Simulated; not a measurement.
# SmW2: from a guess to a relaxed structure

Where does this trial cell of SmW2 go when cell and atoms are let free?

Program: an electronic-structure code. Level of theory: DFT PBE, scalar-relativistic, plane waves, PAW; 4f electrons in the core of a trivalent norm-conserving potential. These are calculated values, not measurements.

## 1. The system as given

Symmetry: Fm-3m, No. 225, cubic system. The conventional cell has a = 6.646 Å, b = 6.646 Å, c = 6.646 Å, α = 90.00°, β = 90.00°, γ = 90.00°. Around Sm (site symmetry m-3m) lie 8 W at 2.88 Å. W (site symmetry -43m) is surrounded by 4 Sm at 2.88 Å.

As a file:

```
Sm W
1.0
     0.00000    3.32293    3.32293
     3.32293    0.00000    3.32293
     3.32293    3.32293    0.00000
Sm W
1 2
Direct
  0.50000 0.50000 0.50000
  0.75000 0.75000 0.75000
  0.25000 0.25000 0.25000
```

The cell is invented: random cell by space group and Wyckoff sites (Fm-3m, No. 225). Its size is a rough estimate.

## 2. Probe: one point on a coarse mesh

input.yaml reads:

```yaml
crystal:
  lattice:
    - [0.0, 3.32293471, 3.32293471]
    - [3.32293471, 0.0, 3.32293471]
    - [3.32293471, 3.32293471, 0.0]
  atoms:
    - { symbol: Sm, position: [0.5, 0.5, 0.5] }
    - { symbol: W, position: [0.75, 0.75, 0.75] }
    - { symbol: W, position: [0.25, 0.25, 0.25] }
basis:
  ecutwfc: 690
kpoints:
  mp_grid: { grid: [4, 4, 4] }
hamiltonian:
  xc: pbe
  pseudopotentials:
    kind: paw
    paw: { Sm: "pseudopotentials/pbe/nc/lanthanide_3plus/Sm.nc.paw" }
scf:
  occupations: { method: gaussian, width: 0.1 }
  lower_state_search: "off"
output:
  forces: true
  stress: true
  eigenvalues: true
```

Command:

```sh
dft run input.yaml --threads 1 --pin off --max-ram 2560MiB --backend cpu --events-out ev --progress --plain --runs-dir out
```

Output, shortened:

```text
[...]
SCF converged after 9 iterations
Free energy (F): -21852.767078 eV
[...]
E sigma→0 (E₀):  -21852.749756 eV
Entropy (-TS):   -0.034643 eV (-11.548 meV/atom)
Fermi energy:    13.477470 eV
[...]
--- Forces (eV/Å), atoms counted from 1 ---
  atom   1  Sm     0.00000000    -0.00000000    -0.00000000
  atom   2  W     -0.00000000     0.00000000     0.00000000
  atom   3  W     -0.00000000     0.00000000     0.00000000
[...]
--- Stress (GPa, compression-positive) ---
       -5.111995       0.000000       0.000000
        0.000000      -5.111995       0.000000
       -0.000000      -0.000000      -5.111995
  P = ⅓ Tr σ = -5.1120 GPa (-51.120 kbar)
--- Band table (eV; the first three rows and the last of 8) ---
  k-point 0: bands = ["-60.4832", "-60.4707", "-25.7398", "-24.7469", "-24.7469", "-24.7469", "-24.6457", "-24.6457", "-24.6457", "-5.5022", "-5.5022", "-5.5022", "7.6444", "10.6034", "10.6034", "12.6470", "12.6470", "12.6470", "13.4356", "13.4356", "13.4356", "15.9923", "15.9923", "15.9923"]
[...]
```

Run time: 7.3 s. Hardware: 1 thread of Intel Xeon at 2.50GHz (Skylake/Cascade Lake), shared host; peak memory 0.38 GiB.

The probe gives pressure -5.1 GPa, largest force 0.00 eV/Å, gap on this mesh none (metal). A cheap, loose relaxation comes first.

## 3. Coarse relaxation

Changes to input.yaml since step 2:

```diff
@@ -25 +25,6 @@
   eigenvalues: true
+relax:
+  adjacent_minimum: "off"
+  f_tol: 0.04
+  max_steps: 70
+  cell: { stress_tol: 0.4 }
```

Command:

```sh
dft run input.yaml --threads 1 --pin off --max-ram 2560MiB --backend cpu --events-out ev --progress --plain --runs-dir out
```

Output:

```text
Warning: RAYON_NUM_THREADS=1 ignored (pool sized by the plan → 1); use --threads N
Sm: read from a norm-conserving record beside PAW files; such a site has no one-centre terms, and under a hybrid no exact exchange with its core (scaled_semilocal), whatever hamiltonian.pseudopotentials.frozen_core_exchange says
Engine: dft, x86_64-unknown-linux-gnu
Pseudopotentials: kind: paw
Pseudopotential: Sm, nc, valence charge 11, recommended cutoff 680.284656 eV (normal), <dir>
Pseudopotential: W, paw, valence charge 14, recommended cutoff 420 eV (normal), W.paw
Functional definition: PBE
  parameter kappa = 0.804
  parameter beta = 0.06672455060314922
  exchange = pbe_x(kappa = kappa, mu = beta*pi^2/3)
  correlation = pbe_c(beta = beta)
Crystal: 3 atoms, lattice volume = 73.383 Å³
Basis set: ecut = 690 eV, 2975 PW (Γ), exchange–correlation on 90×90×90 points (8 copies of the dense FFT grid, shifted against one another)
Bands: 24, of which v1, the nominal top of the filled ones, is band 20 counted from 1 (19 counted from 0)
Symmetry: 48 space group operations
Space group: Fm-3m (ITA 225), of the structure as read, at distance tolerance 4.2e-5 Å
k-points: 8 of 64
Non-local potential: Sm, projectors of the file, l = 0: 2, l = 1: 2, l = 2: 2, l = 3: 1
Non-local potential: W, projectors of the file, l = 0: 3, l = 1: 2, l = 2: 2, l = 3: 1
PAW form: soft (Blöchl's): semilocal exchange-correlation on the pseudo side does not see the compensation charge
PAW one-centre angular grid: W, 590 points (default); XC on 64 Gauss nodes
Initial density: superposition of atomic densities (chi_scale 0.1, normalization cell, long waves kept (reshape's long-wave potential 0.00 eV rms))
Initial wavefunctions: pseudopotential atomic-orbital guess
Functional: x = pbe(κ = 0.804, μ = 0.2195149727645171), c = pbe(β = 0.06672455060314922)
SCF iter   1: F=—  HF=-21857.103930 eV  |F-HF|=—  |Δ(HF+E_count)|=         —  Δρ=1.09e-1  dr2=2.05e1  ethr=3.10e-3  ⟨swp⟩=5.4  Hψ=840  notcnv=0
preconditioner: auto → none  [insulator: Δε(μ)=0.274 eV  Ē_g=3.114 eV  σ=0.100 eV  W_gap=0.95  n_scr=14 (ndim 8)  ℏωp=16.8 eV  f_vac=0.000  D(μ)=1.70/eV (n_scr^D=14)  ε∞_Penn≈30.1]
SCF iter   2: F=—  HF=-21854.682050 eV  |F-HF|=—  |Δ(HF+E_count)|=    2.42e0  Δρ=6.35e-2  dr2=7.17e0  ethr=3.10e-3  ⟨swp⟩=3.9  Hψ=558  notcnv=0  defer=2
SCF iter   3: F=—  HF=-21852.789825 eV  |F-HF|=—  |Δ(HF+E_count)|=    1.89e0  Δρ=1.02e-2  dr2=1.11e-1  ethr=3.10e-3  ⟨swp⟩=3.4  Hψ=487  notcnv=0  defer=1
SCF iter   4: F=—  HF=-21852.791498 eV  |F-HF|=—  |Δ(HF+E_count)|=   1.67e-3  Δρ=6.73e-3  dr2=7.92e-2  ethr=2.85e-4  ⟨swp⟩=2.9  Hψ=417  notcnv=0  defer=1
SCF iter   5: F=—  HF=-21852.773635 eV  |F-HF|=—  |Δ(HF+E_count)|=   1.79e-2  Δρ=3.55e-3  dr2=2.25e-2  ethr=2.03e-4  ⟨swp⟩=2.1  Hψ=250  notcnv=0  defer=1
SCF iter   6: F=—  HF=-21852.768064 eV  |F-HF|=—  |Δ(HF+E_count)|=   5.57e-3  Δρ=1.49e-3  dr2=3.67e-3  ethr=5.77e-5  ⟨swp⟩=2.0  Hψ=256  notcnv=0  defer=1
SCF iter   7: F=—  HF=-21852.767021 eV  |F-HF|=—  |Δ(HF+E_count)|=   1.04e-3  Δρ=2.16e-4  dr2=6.33e-5  ethr=9.42e-6  ⟨swp⟩=2.0  Hψ=267  notcnv=0  defer=1
SCF iter   8: F=—  HF=-21852.767079 eV  |F-HF|=—  |Δ(HF+E_count)|=   5.72e-5  Δρ=3.86e-5  dr2=2.29e-6  ethr=1.62e-7  ⟨swp⟩=2.9  Hψ=287  notcnv=0  defer=1
SCF iter   9: F=-21852.767078 eV  HF=-21852.767078 eV  |F-HF|=4.16e-9  |Δ(HF+E_count)|=   5.94e-7  Δρ=2.14e-6  dr2=5.20e-9  ethr=2.56e-10  ⟨swp⟩=6.1  Hψ=1142  notcnv=0
SCF 1 converged in 9 iterations: F = -21852.767078 eV  dr2 = 5.20e-9
relax step   1: F+E_penalty+E_count = -21852.76707791 eV  Δ(F+E_penalty+E_count) = +0.000e0 eV  max|allowed force component| = 4.318e-17 eV/Å  Δτ_max = 0.0000 Å  P = -5.112 GPa  Ω = 73.383 Å³  (9 SCF iters, dr2 threshold 1.00e-7 eV, accepted)
Crystal: 3 atoms, lattice volume = 64.390 Å³
Basis set: ecut = 690 eV, 2685 PW (Γ), exchange–correlation on 90×90×90 points (8 copies of the dense FFT grid, shifted against one another)
Initial density: handed on by an earlier stage of this run
Initial wavefunctions: those handed on with the density
iter 1 solved again at ethr=2.39e-4 eV; its pass at ethr=3.10e-3 eV (dr2=9.34e-2 eV) is discarded
SCF iter   1: F=—  HF=-21852.787351 eV  |F-HF|=—  |Δ(HF+E_count)|=         —  Δρ=9.54e-3  dr2=9.38e-2  ethr=2.39e-4  ⟨swp⟩=1.2  Hψ=1191  notcnv=0
preconditioner: auto → Kerker (q_TF=auto, 2.510 Å⁻¹)  [metal: Δε(μ)=0.063 eV  Ē_g=7.975 eV  σ=0.100 eV  W_gap=0.34  n_scr=14 (ndim 8)  ℏωp=21.2 eV  f_vac=0.000  D(μ)=8.18/eV (n_scr^D=112)]
SCF iter   2: F=—  HF=-21852.769326 eV  |F-HF|=—  |Δ(HF+E_count)|=   1.80e-2  Δρ=5.14e-3  dr2=2.73e-2  ethr=2.39e-4  ⟨swp⟩=1.9  Hψ=216  notcnv=0
SCF iter   3: F=—  HF=-21852.762441 eV  |F-HF|=—  |Δ(HF+E_count)|=   6.89e-3  Δρ=1.15e-3  dr2=1.96e-3  ethr=7.01e-5  ⟨swp⟩=2.0  Hψ=250  notcnv=0
SCF iter   4: F=—  HF=-21852.761994 eV  |F-HF|=—  |Δ(HF+E_count)|=   4.46e-4  Δρ=3.64e-4  dr2=1.67e-4  ethr=5.04e-6  ⟨swp⟩=2.0  Hψ=256  notcnv=0
SCF iter   5: F=—  HF=-21852.762077 eV  |F-HF|=—  |Δ(HF+E_count)|=   8.28e-5  Δρ=1.18e-4  dr2=1.41e-5  ethr=4.28e-7  ⟨swp⟩=2.0  Hψ=258  notcnv=0
SCF iter   6: F=-21852.762081 eV  HF=-21852.762080 eV  |F-HF|=3.19e-7  |Δ(HF+E_count)|=   2.96e-6  Δρ=2.35e-5  dr2=2.95e-7  ethr=7.69e-10  ⟨swp⟩=5.2  Hψ=1012  notcnv=0
SCF 2 converged in 6 iterations: F = -21852.762081 eV  dr2 = 2.95e-7
relax step   2: F+E_penalty+E_count = -21852.76208055 eV  Δ(F+E_penalty+E_count) = +4.997e-3 eV  max|allowed force component| = 6.939e-17 eV/Å  Δτ_max = 0.0000 Å  P = +6.392 GPa  Ω = 64.390 Å³  energy of the carried Pulay correction = +9.593e-5 eV  (6 SCF iters, dr2 threshold 3.00e-7 eV, rejected (line search))
Crystal: 3 atoms, lattice volume = 69.095 Å³
Basis set: ecut = 690 eV, 2741 PW (Γ), exchange–correlation on 90×90×90 points (8 copies of the dense FFT grid, shifted against one another)
iter 1 solved again at ethr=7.58e-5 eV; its pass at ethr=3.10e-3 eV (dr2=2.96e-2 eV) is discarded
SCF iter   1: F=—  HF=-21852.851786 eV  |F-HF|=—  |Δ(HF+E_count)|=         —  Δρ=5.32e-3  dr2=3.06e-2  ethr=7.58e-5  ⟨swp⟩=2.0  Hψ=1148  notcnv=0
preconditioner: auto → Kerker (q_TF=auto, 2.480 Å⁻¹)  [metal: Δε(μ)=0.060 eV  Ē_g=7.729 eV  σ=0.100 eV  W_gap=0.32  n_scr=14 (ndim 8)  ℏωp=20.5 eV  f_vac=0.002  D(μ)=8.85/eV (n_scr^D=136)]
SCF iter   2: F=—  HF=-21852.846120 eV  |F-HF|=—  |Δ(HF+E_count)|=   5.67e-3  Δρ=2.87e-3  dr2=8.79e-3  ethr=7.58e-5  ⟨swp⟩=1.8  Hψ=213  notcnv=0
SCF iter   3: F=—  HF=-21852.844061 eV  |F-HF|=—  |Δ(HF+E_count)|=   2.06e-3  Δρ=6.54e-4  dr2=7.18e-4  ethr=2.26e-5  ⟨swp⟩=2.0  Hψ=245  notcnv=0
SCF iter   4: F=—  HF=-21852.843945 eV  |F-HF|=—  |Δ(HF+E_count)|=   1.16e-4  Δρ=2.21e-4  dr2=6.58e-5  ethr=1.84e-6  ⟨swp⟩=2.0  Hψ=250  notcnv=0
SCF iter   5: F=—  HF=-21852.843965 eV  |F-HF|=—  |Δ(HF+E_count)|=   2.02e-5  Δρ=6.19e-5  dr2=4.14e-6  ethr=1.69e-7  ⟨swp⟩=2.0  Hψ=260  notcnv=0
SCF iter   6: F=—  HF=-21852.843955 eV  |F-HF|=—  |Δ(HF+E_count)|=   9.44e-6  Δρ=1.28e-5  dr2=9.53e-8  ethr=1.06e-8  ⟨swp⟩=2.0  Hψ=272  notcnv=0
SCF iter   7: F=—  HF=-21852.844026 eV  |F-HF|=—  |Δ(HF+E_count)|=   7.03e-5  Δρ=2.20e-6  dr2=2.70e-9  ethr=2.44e-10  ⟨swp⟩=2.2  Hψ=280  notcnv=0
SCF iter   8: F=-21852.844026 eV  HF=-21852.844026 eV  |F-HF|=6.55e-11  |Δ(HF+E_count)|=   4.83e-9  Δρ=2.67e-7  dr2=3.13e-11  ethr=4.92e-12  ⟨swp⟩=5.1  Hψ=725  notcnv=0
SCF 3 converged in 8 iterations: F = -21852.844026 eV  dr2 = 3.13e-11
relax step   3: F+E_penalty+E_count = -21852.84402563 eV  Δ(F+E_penalty+E_count) = -7.695e-2 eV  max|allowed force component| = 1.542e-16 eV/Å  Δτ_max = 0.0000 Å  P = -0.435 GPa  Ω = 69.095 Å³  energy of the carried Pulay correction = +4.423e-5 eV  (8 SCF iters, accepted)
Crystal: 3 atoms, lattice volume = 68.722 Å³
iter 1 solved again at ethr=4.73e-7 eV; its pass at ethr=3.10e-3 eV (dr2=1.84e-4 eV) is discarded
SCF iter   1: F=—  HF=-21852.844549 eV  |F-HF|=—  |Δ(HF+E_count)|=         —  Δρ=4.03e-4  dr2=1.88e-4  ethr=4.73e-7  ⟨swp⟩=3.0  Hψ=1052  notcnv=0
preconditioner: auto → Kerker (q_TF=auto, 2.482 Å⁻¹)  [metal: Δε(μ)=0.044 eV  Ē_g=7.781 eV  σ=0.100 eV  W_gap=0.24  n_scr=14 (ndim 8)  ℏωp=20.5 eV  f_vac=0.000  D(μ)=8.87/eV (n_scr^D=136)]
SCF iter   2: F=—  HF=-21852.844514 eV  |F-HF|=—  |Δ(HF+E_count)|=   3.49e-5  Δρ=2.11e-4  dr2=5.10e-5  ethr=4.73e-7  ⟨swp⟩=1.9  Hψ=217  notcnv=0
SCF iter   3: F=—  HF=-21852.844502 eV  |F-HF|=—  |Δ(HF+E_count)|=   1.22e-5  Δρ=4.98e-5  dr2=4.14e-6  ethr=1.31e-7  ⟨swp⟩=2.0  Hψ=250  notcnv=0
SCF iter   4: F=—  HF=-21852.844501 eV  |F-HF|=—  |Δ(HF+E_count)|=   8.17e-7  Δρ=1.67e-5  dr2=3.90e-7  ethr=1.06e-8  ⟨swp⟩=2.0  Hψ=250  notcnv=0
iter 5 did not close the SCF: its close was put off for the readings that it lacked (scf_convergence_deferred on its scf_iter line)
SCF iter   5: F=-21852.844501 eV  HF=-21852.844501 eV  |F-HF|=1.06e-8  |Δ(HF+E_count)|=   5.41e-8  Δρ=4.16e-6  dr2=1.49e-8  ethr=1.00e-9  ⟨swp⟩=2.0  Hψ=262  notcnv=0
SCF iter   6: F=-21852.844501 eV  HF=-21852.844501 eV  |F-HF|=4.77e-10  |Δ(HF+E_count)|=   1.15e-8  Δρ=7.32e-7  dr2=2.69e-10  ethr=3.81e-11  ⟨swp⟩=2.5  Hψ=587  notcnv=0
SCF 4 converged in 6 iterations: F = -21852.844501 eV  dr2 = 2.69e-10
relax step   4: F+E_penalty+E_count = -21852.84450113 eV  Δ(F+E_penalty+E_count) = -4.755e-4 eV  max|allowed force component| = 9.098e-17 eV/Å  Δτ_max = 0.0000 Å  P = +0.032 GPa  Ω = 68.722 Å³  energy of the carried Pulay correction = +4.821e-5 eV  (6 SCF iters, dr2 threshold 3.00e-7 eV, accepted)
Basis set: ecut = 690 eV, 2741 PW (Γ), exchange–correlation on 80×80×80 points (8 copies of the dense FFT grid, shifted against one another)
Initial wavefunctions: pseudopotential atomic-orbital guess (no wavefunctions were taken with the density)
iter 1 solved again at ethr=2.06e-8 eV; its pass at ethr=3.10e-3 eV (dr2=8.02e-6 eV) is discarded
SCF iter   1: F=—  HF=-21852.844488 eV  |F-HF|=—  |Δ(HF+E_count)|=         —  Δρ=1.01e-5  dr2=4.19e-9  ethr=2.06e-8  ⟨swp⟩=4.5  Hψ=1557  notcnv=0
preconditioner: auto → Kerker (q_TF=auto, 2.482 Å⁻¹)  [metal: Δε(μ)=0.046 eV  Ē_g=7.779 eV  σ=0.100 eV  W_gap=0.25  n_scr=14 (ndim 8)  ℏωp=20.5 eV  f_vac=0.000  D(μ)=8.88/eV (n_scr^D=136)]
SCF iter   2: F=—  HF=-21852.844479 eV  |F-HF|=—  |Δ(HF+E_count)|=   8.56e-6  Δρ=5.32e-6  dr2=1.20e-9  ethr=1.08e-11  ⟨swp⟩=3.5  Hψ=412  notcnv=0
iter 3 did not close the SCF: its close was put off for the readings that it lacked (scf_convergence_deferred on its scf_iter line)
SCF iter   3: F=-21852.844479 eV  HF=-21852.844479 eV  |F-HF|=2.18e-11  |Δ(HF+E_count)|=   9.63e-9  Δρ=1.79e-7  dr2=1.87e-11  ethr=3.07e-12  ⟨swp⟩=2.8  Hψ=342  notcnv=0
iter 4 did not close the SCF: its close was put off for the readings that it lacked (scf_convergence_deferred on its scf_iter line)
SCF iter   4: F=-21852.844479 eV  HF=-21852.844479 eV  |F-HF|=3.64e-12  |Δ(HF+E_count)|=  1.82e-11  Δρ=9.98e-8  dr2=6.13e-12  ethr=1.00e-12  ⟨swp⟩=1.1  Hψ=193  notcnv=0
iter 5 did not close the SCF: its close was put off for the readings that it lacked (scf_convergence_deferred on its scf_iter line)
SCF iter   5: F=-21852.844479 eV  HF=-21852.844479 eV  |F-HF|=0.00e0  |Δ(HF+E_count)|=  3.64e-12  Δρ=1.90e-8  dr2=4.11e-13  ethr=1.00e-12  ⟨swp⟩=1.0  Hψ=192  notcnv=0
iter 6 did not close the SCF: its close was put off for the readings that it lacked (scf_convergence_deferred on its scf_iter line)
SCF iter   6: F=-21852.844479 eV  HF=-21852.844479 eV  |F-HF|=7.28e-12  |Δ(HF+E_count)|=    0.00e0  Δρ=7.25e-9  dr2=7.51e-14  ethr=1.00e-12  ⟨swp⟩=1.1  Hψ=193  notcnv=0
SCF iter   7: F=-21852.844479 eV  HF=-21852.844479 eV  |F-HF|=7.28e-12  |Δ(HF+E_count)|=  7.28e-12  Δρ=2.77e-9  dr2=5.82e-15  ethr=1.00e-12  ⟨swp⟩=2.0  Hψ=446  notcnv=0
SCF 5 converged in 7 iterations: F = -21852.844479 eV  dr2 = 5.82e-15
relax step   5: F+E_penalty+E_count = -21852.84447902 eV  Δ(F+E_penalty+E_count) = +2.211e-5 eV  max|allowed force component| = 1.002e-16 eV/Å  Δτ_max = 0.0000 Å  P = +0.031 GPa  Ω = 68.722 Å³  stress off target by 3.10e-2 GPa  SCF on the basis re-selected at this cell (its energy is not comparable with the rows above)  (7 SCF iters)
basis re-selected at this cell: Δ(F+E_penalty+E_count) = +2.211e-5 eV, ΔP = -0.001 GPa vs the last step (what re-selecting the basis moved, of the pressure what is left beyond the Pulay correction that the steps carried, after the strain that the cell walked since its last selection, with what the two solves' SCF thresholds leave and, on support functions, any second-order correction that the steps lacked; it is no measure of the basis error at this ecutwfc). The dense FFT grid was sized anew with the basis: this SCF ran on 40×40×40 points, the steps before it on 45×45×45, so part of this shift can come from that change (see relax.cell in the input reference). This SCF's stress stands 3.10e-2 GPa from its target on what of the cell is left free (relax.cell.stress_tol is 4.00e-1 GPa) and its largest allowed force component is 1.00e-16 eV/Å (relax.f_tol is 4.00e-2 eV/Å): within both
SCF converged after 7 iterations
Free energy (F): -21852.844479 eV
Harris-Foulkes:  -21852.844479 eV  (|F-HF|=7.28e-12)
Internal energy: -21852.800069 eV  (E = F + TS)
E sigma→0 (E₀):  -21852.822274 eV
Entropy (-TS):   -0.044410 eV (-14.803 meV/atom)
Fermi energy:    14.628263 eV
--- Per-component energies (eV) ---
  E_band       = -403.533988
  E_kinetic    = 1159.738676
  E_local      = -2309.767023  (includes V_loc(G=0)·N_el)
  E_nonlocal   = 41.686675
  E_hartree    = 807.783928
  E_xc         = -802.002893
  E_vxc        = -660.148477  (∫ρ·V_xc dr)
  E_paw        = -17125.776808  (= ΣΔE_a)
  E_vpaw       = -250.611678  (= ΣTr[D̂ρ^β])
  E_aug_tail   = -0.000016  (compensation charges beyond the density's cutoff)
  E_ewald      = -3624.462606
  E_smearing   = -0.044410  (= −TS)
  E_closure    = 0.000000  (closes the sum)
  Σ components = -21852.844479   (vs F -21852.844479, Δ=0.00e0)
--- Forces (eV/Å), atoms counted from 1 ---
  atom   1  Sm     0.00000000    -0.00000000     0.00000000
  atom   2  W     -0.00000000    -0.00000000    -0.00000000
  atom   3  W      0.00000000     0.00000000     0.00000000
  max |Σ_I F_I| component: 4.63e-17 eV/Å
--- Stress (GPa, compression-positive) ---
        0.030986       0.000000      -0.000000
        0.000000       0.030986      -0.000000
       -0.000000      -0.000000       0.030986
  P = ⅓ Tr σ = 0.0310 GPa (0.310 kbar)
--- Band table (eV; the first three rows and the last of 8) ---
  k-point 0: bands = ["-59.2843", "-59.2666", "-24.5600", "-23.5848", "-23.5848", "-23.5848", "-23.4552", "-23.4552", "-23.4552", "-4.3909", "-4.3909", "-4.3909", "8.6153", "11.4346", "11.4346", "13.7745", "13.7745", "13.7745", "14.5511", "14.5511", "14.5511", "17.3088", "17.3088", "17.3088"]
  k-point 1: bands = ["-59.2817", "-59.2692", "-24.6286", "-23.5669", "-23.5669", "-23.5617", "-23.4751", "-23.4751", "-23.4028", "-4.4270", "-4.3764", "-4.3764", "9.6143", "11.8896", "11.8896", "13.0386", "13.5595", "13.5595", "14.2568", "14.6426", "14.6426", "15.8901", "15.8901", "15.9105"]
  k-point 2: bands = ["-59.2754", "-59.2754", "-24.6923", "-23.5251", "-23.5251", "-23.5230", "-23.5189", "-23.5189", "-23.3712", "-4.4577", "-4.3617", "-4.3617", "11.2266", "12.2276", "12.7209", "12.7209", "13.3270", "13.3270", "13.5256", "14.1140", "14.1140", "15.0965", "15.3584", "15.3584"]
  k-point 7: bands = ["-59.2754", "-59.2754", "-24.7404", "-23.6173", "-23.5241", "-23.5241", "-23.4318", "-23.4282", "-23.4038", "-4.4265", "-4.4265", "-4.3337", "11.3316", "11.3316", "11.8205", "13.1879", "13.8360", "13.8607", "13.8607", "14.7987", "14.7987", "15.2464", "15.6306", "17.2843"]
--- Relaxed structure (4 steps of the walk, 3 accepted, 1 SCFs on fresh bases) ---
  F+E_penalty+E_count = -21852.84447902 eV   max|allowed force component| = 1.002e-16 eV/Å   (the final SCF, on the basis selected at the relaxed cell)
  cell:  # Å, volume = 68.7216 Å³
    - [1.2738430082238977e-34, 3.2510302097676065, 3.2510302097676065]
    - [3.2510302097676065, -1.1464587074015083e-34, 3.2510302097676065]
    - [3.2510302097676065, 3.2510302097676065, 5.732293537007539e-34]
  atoms:
    - { symbol: Sm, position: [0.5, 0.5, 0.5] }
    - { symbol: W, position: [0.7500000000000001, 0.7500000000000001, 0.7500000000000001] }
    - { symbol: W, position: [0.25, 0.25, 0.25] }
```

Wall time 36 s (1 thread of Intel Xeon at 2.50GHz (Skylake/Cascade Lake), shared host); peak memory 0.4 GiB.

Step by step:

```
step  E - E(step 1) (eV/cell)  largest force component (eV/Å)  pressure (GPa)  volume (Å³)
   1                   0.0000                          0.0000           -5.11        73.38
   2                   0.0050                          0.0000            6.39        64.39
   3                  -0.0769                          0.0000           -0.44        69.10
   4                  -0.0774                          0.0000            0.03        68.72
   5                  -0.0774                          0.0000            0.03        68.72
```

Step 1 is the start. Step 5 repeats the geometry before it on a plane-wave basis chosen anew for that cell, so its energy need not be comparable with the rows above. Step 2 was tried and not accepted.

Lengths and angles in the start's conventional setting:

|  | before | after | change |
| --- | --- | --- | --- |
| a (Å) | 6.646 | 6.502 | -2.2 % |
| b (Å) | 6.646 | 6.502 | -2.2 % |
| c (Å) | 6.646 | 6.502 | -2.2 % |
| volume (Å³/atom) | 24.46 | 22.91 | -6.4 % |
| shortest distance (Å) | 2.878 | 2.815 | -2.2 % |
| space group (0.01 Å) | Fm-3m | Fm-3m | same |

Forces and stress were held to the start's 48 operations: a distortion of lower symmetry was not tested.

(Part 1 of 3 ends here.)
